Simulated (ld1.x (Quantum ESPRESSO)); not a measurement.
# A TM potential for radium, from input to tests

Do these settings give a usable potential? It is generated, then checked for transferability, scattering, ghosts and hardness.

Program: ld1.x (Quantum ESPRESSO) 7.5. Reference atom: PBEsol, scalar-relativistic, spherical and spin-unpolarised. All values are calculated.

## (1) Settings

Typed settings, in words:

- element: radium (Ra, Z = 88)
- type: norm-conserving Troullier–Martins (Kleinman–Bylander form)
- frozen core: [Rn]
- valence charge: 2
- reference configuration: 6d0 7s2 7p0
- partial waves: 7s (bound): rc 4.20 bohr; 6d (bound, empty): rc 3.80 bohr; 7p (bound, empty): rc 3.30 bohr
- local potential: the p channel
- core correction: a·sin(br)/r model core, default radius (core density twice the valence density)

An earlier all-electron run gives the scale for the radii.

All-electron outer shells of the reference configuration (PBEsol, scalar-relativistic, ld1.x):

```json
{"shell": "6s", "level (eV)": "-35.03", "outermost node (bohr)": "0.86", "outermost maximum (bohr)": "1.51"}
{"shell": "6p", "level (eV)": "-16.60", "outermost node (bohr)": "0.98", "outermost maximum (bohr)": "1.84"}
{"shell": "7s", "level (eV)": "-3.31", "outermost node (bohr)": "2.00", "outermost maximum (bohr)": "4.10"}
{"shell": "6d", "level (eV)": "-1.33", "outermost node (bohr)": "1.22", "outermost maximum (bohr)": "3.03"}
{"shell": "7p", "level (eV)": "-0.99", "outermost node (bohr)": "2.56", "outermost maximum (bohr)": "5.67"}
```

## (2) Generating the potential

Ra.in reads:

```
 &input
   title='Ra', zed=88., rel=1, dft='PBESOL', iswitch=3,
   config='[Rn] 6d0 7s2 7p0',
   nld=3, rlderiv=4.55, eminld=-2.0, emaxld=5.0, deld=0.02
 /
 &inputp
   pseudotype=2, tm=.true., lloc=1,
   nlcc=.true.,
   file_pseudopw='Ra.UPF', file_wfcaegen='ae.wfc', file_wfcncgen='nc.wfc', file_beta='beta', file_chi='chi'
 /
3
7S  1  0   2.00   0.00  4.20  4.20  0.0
6D  3  2   0.00   0.00  3.80  3.80  0.0
7P  2  1   0.00   0.00  3.30  3.30  0.0
 &test
   configts(1)='6d0 7s2 7p0'
 /
```

Run with:

```
ld1.x < Ra.in > Ra.out
```

Output in Ra.out (without the banner and most projector matrices):

```text
     Program LD1 v.7.5
     --------------------------- All-electron run ----------------------------

     Ra
     scalar relativistic calculation

     atomic number is 88.00
     dft =PBESOL   lsd =0 sic =0 latt =0  beta=0.20 tr2=1.0E-14
     Exchange-correlation= PBESOL
                           (   1   4  10   8   0   0   0)
     mesh =1287 r(mesh) =  99.25211 a.u. xmin = -7.00 dx = 0.01250
     1 Ry =  13.60569312 eV, c = 137.03599908

     n l     nl                  e(Ry)          e(Ha)          e(eV)
     1 0     1S 1( 2.00)     -7659.2746     -3829.6373   -104209.7403
     2 0     2S 1( 2.00)     -1407.6136      -703.8068    -19151.5584
     2 1     2P 1( 6.00)     -1185.5878      -592.7939    -16130.7441
     3 0     3S 1( 2.00)      -349.1505      -174.5752     -4750.4345
     3 1     3P 1( 6.00)      -286.8122      -143.4061     -3902.2786
     4 0     4S 1( 2.00)       -85.6318       -42.8159     -1165.0796
     4 1     4P 1( 6.00)       -65.2441       -32.6221      -887.6912
     3 2     3D 1(10.00)      -229.1343      -114.5671     -3117.5306
     5 0     5S 1( 2.00)       -17.8189        -8.9094      -242.4384
     5 1     5P 1( 6.00)       -11.7275        -5.8638      -159.5611
     4 2     4D 1(10.00)       -43.5186       -21.7593      -592.1010
     6 0     6S 1( 2.00)        -2.5746        -1.2873       -35.0286
     5 2     5D 1(10.00)        -5.0848        -2.5424       -69.1820
     4 3     4F 1(14.00)       -20.0312       -10.0156      -272.5387
     6 1     6P 1( 6.00)        -1.2203        -0.6102       -16.6037
     6 2     6D 1( 0.00)        -0.0975        -0.0488        -1.3268
     7 0     7S 1( 2.00)        -0.2430        -0.1215        -3.3069
     7 1     7P 1( 0.00)        -0.0727        -0.0364        -0.9892

     final scf error:  7.4E-15 reached in  33 iterations

     Etot =  -49936.012039 Ry,  -24968.006020 Ha, -679414.055594 eV

     Ekin =   57774.085572 Ry,   28887.042786 Ha,  786056.478759 eV
     Encl = -125653.268244 Ry,  -62826.634122 Ha,-1709599.807633 eV
     Eh   =   18803.162542 Ry,    9401.581271 Ha,  255830.059285 eV
     Exc  =    -859.991909 Ry,    -429.995955 Ha,  -11700.786005 eV

     normalization and overlap integrals

     s(1S/1S) =  1.000000  <r> =   0.0146  <r2> =    0.0003  r(max) =   0.0087
     s(2S/2S) =  1.000000  <r> =   0.0612  <r2> =    0.0044  r(max) =   0.0516
     s(2P/2P) =  1.000000  <r> =   0.0564  <r2> =    0.0039  r(max) =   0.0438
     s(3S/3S) =  1.000000  <r> =   0.1578  <r2> =    0.0285  r(max) =   0.1455
     s(3P/3P) =  1.000000  <r> =   0.1611  <r2> =    0.0301  r(max) =   0.1474
     s(4S/4S) =  1.000000  <r> =   0.3439  <r2> =    0.1334  r(max) =   0.3239
     s(4P/4P) =  1.000000  <r> =   0.3688  <r2> =    0.1544  r(max) =   0.3448
     s(3D/3D) =  1.000000  <r> =   0.1463  <r2> =    0.0250  r(max) =   0.1207
     s(5S/5S) =  1.000000  <r> =   0.7313  <r2> =    0.5978  r(max) =   0.6857
     s(5P/5P) =  1.000000  <r> =   0.8256  <r2> =    0.7654  r(max) =   0.7673
     s(4D/4D) =  1.000000  <r> =   0.3843  <r2> =    0.1701  r(max) =   0.3491
     s(6S/6S) =  1.000000  <r> =   1.6727  <r2> =    3.1305  r(max) =   1.5071
     s(5D/5D) =  1.000000  <r> =   0.9960  <r2> =    1.1303  r(max) =   0.8804
     s(4F/4F) =  1.000000  <r> =   0.3877  <r2> =    0.1772  r(max) =   0.3081
     s(6P/6P) =  1.000000  <r> =   2.0955  <r2> =    4.9614  r(max) =   1.8407
     s(6D/6D) =  1.000000  <r> =   4.2619  <r2> =   22.0464  r(max) =   3.0349
     s(7S/7S) =  1.000000  <r> =   4.7102  <r2> =   25.0424  r(max) =   4.0966
     s(7P/7P) =  1.000000  <r> =   6.8354  <r2> =   53.4069  r(max) =   5.6699

     ------------------------ End of All-electron run ------------------------

     --------------------- Generating NC pseudopotential ---------------------

      Generating local pot.: lloc=1, matching radius rcloc =   3.3000

      Computing core charge for nlcc:

       r > 3.23 : true rho core
       r < 3.23 : rho core = a sin(br)/r    a=   0.67  b=   0.85

      Integrated core pseudo-charge :   3.17

      Wfc   7S  rcut= 4.148  Using Troullier-Martins method

      Wfc   6D  rcut= 3.753  Using Troullier-Martins method

     ------------------- End of pseudopotential generation -------------------

     [... the all-electron block is printed once more ...]


     Computing logarithmic derivative in   4.55594
     Computing logarithmic derivative in   4.55594
     Computing the partial wave expansion
     R is outside the sphere for l=    0 j= 0.00
       no projector for channel:   1
     R is outside the sphere for l=    2 j= 0.00

     ---------------------- Testing the pseudopotential ----------------------

     Ra
     scalar relativistic calculation

     atomic number is 88.00   valence charge is  2.00
     dft =PBESOL   lsd =0 sic =0 latt =0  beta=0.20 tr2=1.0E-14
     mesh =1287 r(mesh) =  99.25211 xmin = -7.00 dx = 0.01250

     n l     nl             e AE (Ry)        e PS (Ry)    De AE-PS (Ry)
     3 2     6D   1( 0.00)       -0.09752       -0.09752       -0.00000
     1 0     7S   1( 2.00)       -0.24305       -0.24305        0.00000
     2 1     7P   1( 0.00)       -0.07270       -0.07273        0.00003

     eps = 3.8E-15  iter =  5

     Etot =  -49936.012039 Ry,  -24968.006020 Ha, -679414.055594 eV
     Etotps =    -2.645791 Ry,      -1.322895 Ha,     -35.997817 eV

     Ekin =       0.262528 Ry,       0.131264 Ha,       3.571876 eV
     Encl =      -0.505188 Ry,      -0.252594 Ha,      -6.873433 eV
     Ehrt =       0.763512 Ry,       0.381756 Ha,      10.388113 eV
     Ecxc =      -2.087478 Ry,      -1.043739 Ha,     -28.401584 eV
     (Ecc =      -1.492434 Ry,      -0.746217 Ha,     -20.305604 eV)
     Epseu=      -1.079165 Ry,      -0.539583 Ha,     -14.682790 eV

     ---------------------- End of pseudopotential test ----------------------
```

Wall time 4 s (1 thread of Intel Xeon Platinum 8259CL at 2.50GHz, shared host). (Generation and the later configuration tests together.)

Partial waves on a coarse radial grid (AE all-electron, PS pseudo):

| r (bohr) | 7s AE | 7s PS |
| --- | --- | --- |
| 0.210 | -0.0646 | 0.0092 |
| 0.420 | 0.0477 | 0.0190 |
| 0.630 | 0.1503 | 0.0301 |
| 0.840 | -0.0043 | 0.0432 |
| 1.050 | -0.1718 | 0.0591 |
| 1.260 | -0.2479 | 0.0788 |
| 1.470 | -0.2339 | 0.1032 |
| 1.680 | -0.1603 | 0.1332 |
| 1.890 | -0.0569 | 0.1692 |
| 2.100 | 0.0548 | 0.2113 |
| 2.310 | 0.1615 | 0.2586 |
| 2.520 | 0.2560 | 0.3091 |
| 2.730 | 0.3353 | 0.3601 |
| 2.940 | 0.3988 | 0.4082 |
| 3.150 | 0.4477 | 0.4502 |
| 3.360 | 0.4833 | 0.4836 |
| 3.570 | 0.5076 | 0.5075 |
| 3.780 | 0.5220 | 0.5220 |
| 3.990 | 0.5283 | 0.5283 |
| 4.200 | 0.5277 | 0.5277 |
| 4.410 | 0.5213 | 0.5213 |
| 4.620 | 0.5102 | 0.5102 |
| 4.830 | 0.4954 | 0.4954 |
| 5.040 | 0.4776 | 0.4776 |
| 5.250 | 0.4575 | 0.4575 |
| 5.460 | 0.4359 | 0.4359 |

[end of part 1 of 2]
